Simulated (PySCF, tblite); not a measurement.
**C₅H₃BrF₃OP: geometry, infrared bands and NMR shifts**

Aim: predict the infrared bands and NMR shifts of C₅H₃BrF₃OP (`Cc1oc(C(F)(F)F)pc1Br`).

Programs: tblite 0.8.0 and PySCF 2.14.0, with density-fitted response routines of our own. Each step states its level of theory. These are calculated values for one molecule in the gas phase, unless marked as measured. Atoms are numbered from 0 throughout.

### Step 1. The molecule as given

14 atoms, charge 0, multiplicity 1; geometry from: force field or distance geometry start.

Bonds of the start (Å): C0–C1 1.51, C1–O2 1.28, O2–C3 1.26, C3–C4 1.49, C4–F5 1.39, C4–F6 1.38, C4–F7 1.37, C3–P8 1.91, P8–C9 1.79, C9–Br10 1.91, C9–C1 1.36, C0–H11 1.12, C0–H12 1.10, C0–H13 1.10.

### Step 2. Geometry optimisation with GFN2-xTB

The job: settings as JSON, then the geometry in Å.

```
{"job": {"kind": "relax", "xc": "GFN2-xTB", "basis": "xTB"}, "charge": 0, "multiplicity": 1}
C     -2.132600    -0.936500     0.071000
C     -0.924700    -0.033400    -0.067100
O      0.267300    -0.463200     0.098400
C      1.272100     0.289200    -0.020300
C      2.693200    -0.136600     0.159600
F      3.487000     0.557200    -0.739700
F      3.018000     0.131000     1.470700
F      2.775500    -1.496300     0.009900
P      0.561000     2.012400    -0.421800
C     -1.079600     1.292500    -0.348100
Br    -2.717800     2.222600    -0.640400
H     -2.619000    -0.615300     1.023400
H     -1.823300    -1.985900     0.190800
H     -2.777800    -0.838100    -0.808400
```

The run is started by

```bash
> OMP_NUM_THREADS=1 python probes_run.py task.json out
```

The driver reads the jobs from task.json and runs them one after another.

The log of the run:

```text
step      E/eV     max force
  0   -1008.22313    6.101
  1   -1008.96839    2.465
  2   -1009.18378    1.268
  3   -1009.27912    1.002
  4   -1009.32583    0.489
  5   -1009.34191    0.424
  6   -1009.37267    0.248
  7   -1009.37894    0.215
  8   -1009.38353    0.192
  9   -1009.38535    0.154
 10   -1009.38697    0.126
 11   -1009.38828    0.120
 12   -1009.38994    0.116
 13   -1009.39187    0.145
 14   -1009.39386    0.123
 15   -1009.39527    0.113
 16   -1009.39601    0.078
 17   -1009.39641    0.059
 18   -1009.39674    0.045
 19   -1009.39701    0.047
 20   -1009.39723    0.042
 21   -1009.39742    0.048
 22   -1009.39762    0.040
 23   -1009.39781    0.037
 24   -1009.39795    0.026
 25   -1009.39804    0.022
 26   -1009.39812    0.027
 27   -1009.39821    0.029
 28   -1009.39833    0.035
 29   -1009.39851    0.048
 30   -1009.39880    0.062
 31   -1009.39923    0.068
 32   -1009.39971    0.057
 33   -1009.40014    0.049
 34   -1009.40047    0.058
 35   -1009.40079    0.061
 36   -1009.40114    0.051
 37   -1009.40143    0.045
 38   -1009.40162    0.051
 39   -1009.40181    0.057
 40   -1009.40211    0.061
 41   -1009.40252    0.070
 42   -1009.40297    0.058
 43   -1009.40335    0.054
 44   -1009.40373    0.070
 45   -1009.40418    0.098
 46   -1009.40505    0.110
 47   -1009.40767    0.133
 48   -1009.40959    0.106
 49   -1009.40903    0.322
 50   -1009.41203    0.107
 51   -1009.41298    0.091
 52   -1009.41401    0.108
 53   -1009.41428    0.067
 54   -1009.41486    0.040
 55   -1009.41597    0.060
 56   -1009.41656    0.096
 57   -1009.41700    0.069
 58   -1009.41733    0.061
 59   -1009.41812    0.093
 60   -1009.41842    0.040
 61   -1009.41866    0.033
 62   -1009.41895    0.041
 63   -1009.41905    0.026
 64   -1009.41916    0.016
 65   -1009.41920    0.015
 66   -1009.41922    0.012
 67   -1009.41924    0.010
 68   -1009.41926    0.011
 69   -1009.41928    0.012
 70   -1009.41929    0.016
 71   -1009.41931    0.016
 72   -1009.41933    0.012
 73   -1009.41935    0.009
```

The steps of the relaxation: (not every step is listed)

```tsv
step	energy from step 0 (eV)	largest force (eV/Å)
0	0.0000	6.1013
1	-0.7453	2.4651
2	-0.9606	1.2681
3	-1.0560	1.0019
4	-1.1027	0.4889
5	-1.1188	0.4242
6	-1.1495	0.2485
7	-1.1558	0.2150
8	-1.1604	0.1922
14	-1.1707	0.1233
20	-1.1741	0.0422
26	-1.1750	0.0266
32	-1.1766	0.0566
38	-1.1785	0.0509
44	-1.1806	0.0701
50	-1.1889	0.1068
56	-1.1934	0.0962
62	-1.1958	0.0410
68	-1.1961	0.0107
69	-1.1961	0.0124
70	-1.1962	0.0164
71	-1.1962	0.0158
72	-1.1962	0.0124
73	-1.1962	0.0088
```

Distances of close pairs at the start and the end, largest changes first:

```tsv
bond	before (Å)	after (Å)	change (Å)
C3–P8	1.907	1.715	-0.192
O2–C3	1.261	1.348	+0.087
C1–O2	1.278	1.333	+0.055
C4–F5	1.386	1.340	-0.046
C4–F6	1.377	1.343	-0.034
C0–C1	1.514	1.485	-0.029
C4–F7	1.370	1.342	-0.028
C0–H11	1.117	1.090	-0.027
```

The next job starts from the end point, and lists it.

### Step 3. Harmonic vibrations with GFN2-xTB

The job: settings as JSON, then the geometry in Å.

```
{"job": {"kind": "ir", "xc": "GFN2-xTB", "basis": "xTB"}, "charge": 0, "multiplicity": 1}
C     -2.158817    -0.921245     0.217711
C     -0.981528    -0.050886    -0.033131
O      0.231165    -0.547717     0.210961
C      1.199359     0.350641    -0.059462
C      2.604785    -0.082878     0.160378
F      3.443780     0.909982    -0.164380
F      2.864939    -0.414085     1.435295
F      2.951265    -1.147150    -0.580896
P      0.693742     1.883170    -0.639401
C     -0.955102     1.237445    -0.495595
Br    -2.527150     2.191162    -0.921103
H     -2.708768    -0.573482     1.092080
H     -1.823945    -1.940055     0.390662
H     -2.834404    -0.895376    -0.635286
```

The log of the run:

```text
mode    cm-1     km/mol
  1      26.0      0.66
  2      43.8      0.47
  3      64.9      2.01
  4      97.2      2.64
  5     156.3      0.31
  6     160.1      0.31
  7     217.6      7.48
  8     230.4      0.04
  9     289.1      6.58
 10     347.6      0.02
 11     358.9      3.93
 12     428.9      4.67
 13     443.6      5.96
 14     510.3      3.89
 15     539.2      5.19
 16     570.0      2.62
 17     582.6      0.88
 18     647.2     47.62
 19     748.7     10.77
 20     940.7     16.09
 21     975.0     19.64
 22    1020.8      7.09
 23    1029.4      2.12
 24    1032.3    317.35
 25    1036.6    255.19
 26    1082.3    187.36
 27    1230.0     61.60
 28    1280.4    137.05
 29    1308.6    129.43
 30    1393.9     21.32
 31    1442.4     18.06
 32    1452.0      7.25
 33    1506.5     65.33
 34    3006.8      2.56
 35    3030.5      6.71
 36    3061.9      2.65
```

Which atoms move in the most intense modes:

```tsv
cm⁻¹	km/mol	atoms
647	47.6	F7 19 %, F6 19 %, F5 17 %, C4 15 %
1032	317.4	C4 74 %, F6 14 %, F7 11 %
1037	255.2	C4 44 %, F7 12 %
1082	187.4	C4 62 %, F5 21 %
1230	61.6	C3 65 %, O2 24 %
1280	137.1	C3 39 %, C4 22 %, C1 18 %, O2 13 %
1309	129.4	C1 44 %, C3 22 %, C4 12 %
1506	65.3	C1 62 %, C9 31 %
```

### Step 4. Shielding tensors: PBE0/pcSseg-1

The job, as its differences from that of step 3:

```diff
@@ -1,2 +1,2 @@
-{"job": {"kind": "ir", "xc": "GFN2-xTB", "basis": "xTB"}, "charge": 0, "multiplicity": 1}
+{"job": {"kind": "nmr", "xc": "PBE0", "basis": "pcSseg-1"}, "charge": 0, "multiplicity": 1}
 C     -2.158817    -0.921245     0.217711
```

With the program's defaults for keys left out, this is: GIAO PBE0/pcSseg-1 NMR shielding, non-relativistic, gas phase.

The log of the run:

```text
coarse grid: 68144 points
cycle   1  E = -3481.0736009821  dE =  9.258e-01  |g| = 1.164e+00  |ddm| = 4.052e+00
cycle   2  E = -3480.9059980817  dE =  1.676e-01  |g| = 1.476e+00  |ddm| = 1.230e+00
cycle   3  E = -3481.2254027866  dE = -3.194e-01  |g| = 2.378e-01  |ddm| = 8.530e-01
cycle   4  E = -3481.2323023319  dE = -6.900e-03  |g| = 1.157e-01  |ddm| = 2.455e-01
cycle   5  E = -3481.2352915850  dE = -2.989e-03  |g| = 3.463e-02  |ddm| = 1.250e-01
cycle   6  E = -3481.2355252211  dE = -2.336e-04  |g| = 1.179e-02  |ddm| = 3.661e-02
cycle   7  E = -3481.2355529260  dE = -2.770e-05  |g| = 3.406e-03  |ddm| = 1.159e-02
cycle   8  E = -3481.2355551543  dE = -2.228e-06  |g| = 6.920e-04  |ddm| = 3.446e-03
final grid: 143176 points
cycle   9  E = -3481.2356174991  dE =  1.648e-07  |g| = 1.107e-03  |ddm| = 2.639e-03
cycle  10  E = -3481.2356167841  dE =  7.150e-07  |g| = 1.957e-03  |ddm| = 3.500e-03
cycle  11  E = -3481.2356178181  dE = -1.034e-06  |g| = 2.785e-04  |ddm| = 2.330e-03
cycle  12  E = -3481.2356178346  dE = -1.655e-08  |g| = 4.391e-05  |ddm| = 2.469e-04
cycle  13  E = -3481.2356178350  dE = -4.347e-10  |g| = 8.590e-06  |ddm| = 4.407e-05
converged SCF energy = -3481.2356178350

GIAO shielding tensors (ppm)
atom      isotropic    diamagn.    paramagn.     s11        s22        s33       span
  0 C      169.835     245.962     -76.127    156.762    164.344    188.398     31.636
  1 C       18.213     256.129    -237.916    -73.030     39.433     88.235    161.265
  2 O      -20.494     401.287    -421.780   -222.606    -50.104    211.230    433.836
  3 C       -0.072     262.443    -262.515   -131.326     40.937     90.172    221.498
  4 C       57.476     239.306    -181.830     48.456     59.376     64.595     16.139
  5 F      258.090     468.842    -210.752    188.574    225.581    360.117    171.542
  6 F      244.311     472.129    -227.818    164.563    237.252    331.117    166.554
  7 F      244.272     472.238    -227.965    164.931    237.154    330.732    165.801
  8 P      151.230     967.237    -816.007    -60.601     68.951    445.339    505.940
  9 C       43.262     264.051    -220.788    -45.519     65.054    110.251    155.770
 10 Br    2180.273    3121.045    -940.772   1651.755   2079.679   2809.386   1157.631
 11 H       29.046      27.519       1.527     24.461     27.287     35.391     10.930
 12 H       28.970      28.799       0.170     23.002     28.233     35.674     12.672
 13 H       28.880      27.780       1.100     23.282     29.389     33.970     10.687
```

Wall time 97 s (1 thread of Arm Neoverse N1, shared host); peak memory 1 GiB.

The references, computed at this level on geometries of the same kind, shield at (ppm): 1H TMS 31.72, 13C TMS 186.9, 19F CFCl3 170.9, 17O H2O 336.1, 31P H3PO4 318.4, 79Br HBr 2622. Their shielding less the atom's gives the shift. The references are single molecules in the gas phase, so shifts against H2O, NH3, PH3, H3PO4 or CFCl3 are not on the usual liquid scales and can be off by tens of ppm. Atoms listed in one row are averaged.

```tsv
atoms	environment	σ (ppm)	δ (ppm)	δ scaled to CDCl3
C3	substituted aromatic carbon next to the ring oxygen	-0.1	187.0	180.6
C1	substituted aromatic carbon next to the ring oxygen	18.2	168.7	162.7
C9	aromatic carbon bearing bromine	43.3	143.7	123.5
C4	CF3 carbon	57.5	129.4	124.4
C0	methyl carbon on an aromatic ring	169.8	17.1	14.8
H11, H12, H13	hydrogen on a methyl carbon on an aromatic ring	28.97	2.75	2.70
O2	aromatic ring oxygen	-20.5	356.6	–
F5, F6, F7	fluorine of a CF3 group	248.9	-77.9	–
P8	phosphorus bonded to 2 C, in a 5-membered ring	151.2	167.1	–
Br10	bromine bonded to C	2180	442	–
```

The scaled column applies a straight-line fit of computed shieldings to shifts measured in CDCl3, with any fitted terms for Cl, Br or S neighbours, and one for carbons that bear F (root-mean-square error 0.16 ppm for H, 1.9 ppm for C).

Charges from the same density, by scheme (e):

```tsv
atoms	Mulliken	IAO	Hirshfeld	ESP fit
C0	-0.14	-0.44	-0.12	-0.41
C1	0.21	0.21	0.08	0.38
O2	-0.35	-0.19	-0.04	-0.17
C3	-0.30	-0.14	-0.04	-0.01
C4	0.92	0.80	0.24	0.46
F5, F6, F7	-0.26	-0.28	-0.09	-0.16
P8	0.57	0.39	0.09	0.05
C9	-0.51	-0.36	-0.11	-0.25
Br10	-0.07	0.04	0.01	0.02
```

Mayer bond orders: C0–C1 1.08, C1–O2 1.08, O2–C3 1.03, C3–C4 0.96, C4–F5 0.99, C4–F6 1.01, C4–F7 1.01, C3–P8 1.49, P8–C9 1.08, C9–Br10 1.05, C9–C1 1.44.

Ring of atoms C1, O2, C3, P8, C9: NICS(0) -10.8, NICS(1) -10.3, NICS(1)zz -21.6 ppm (means of both faces).

### Step 5. Summary of results

| quantity | value |
| --- | --- |
| strongest single infrared mode (GFN2-xTB) | 1032 cm⁻¹, 317 km/mol |
| zero-point energy (GFN2-xTB) | 46.2 kcal/mol |
| 13C shifts against TMS (PBE0/pcSseg-1) | 187.0, 168.7, 143.7, 129.4, 17.1 ppm |
| 1H shifts against TMS (PBE0/pcSseg-1, means over atoms taken as alike) | 2.75 ppm |
| 17O shifts against H2O (PBE0/pcSseg-1) | 356.6 ppm |
| 19F shifts against CFCl3 (PBE0/pcSseg-1, means over atoms taken as alike) | -77.9 ppm |
| 31P shifts against H3PO4 (PBE0/pcSseg-1) | 167.1 ppm |
| 79Br shifts against HBr (PBE0/pcSseg-1) | 442 ppm |

The optimisation took 73 steps and gained 1.196 eV; among the close pairs (by a distance rule), C3–P8 changed most, from 1.907 to 1.715 Å. No mode is imaginary among the 36: a minimum at this level. GFN2-xTB is a fitted tight-binding method: band positions and strengths are rough. Its intensities can rank the bands wrongly. C9 stands next to heavy halogen, whose spin-orbit shielding this run leaves out, so the computed shift lies too far downfield, most of all for carbon beside Br or I. At PBE0/pcSseg-1: The widest tensor belongs to Br10: span 1158 ppm, with a paramagnetic part of -941 ppm. NICS(1)zz of -22 ppm above the planar ring from C1 marks a diatropic (aromatic) ring current. Spin-orbit coupling is left out, which matters for shieldings and couplings at and beside the heavy atoms.
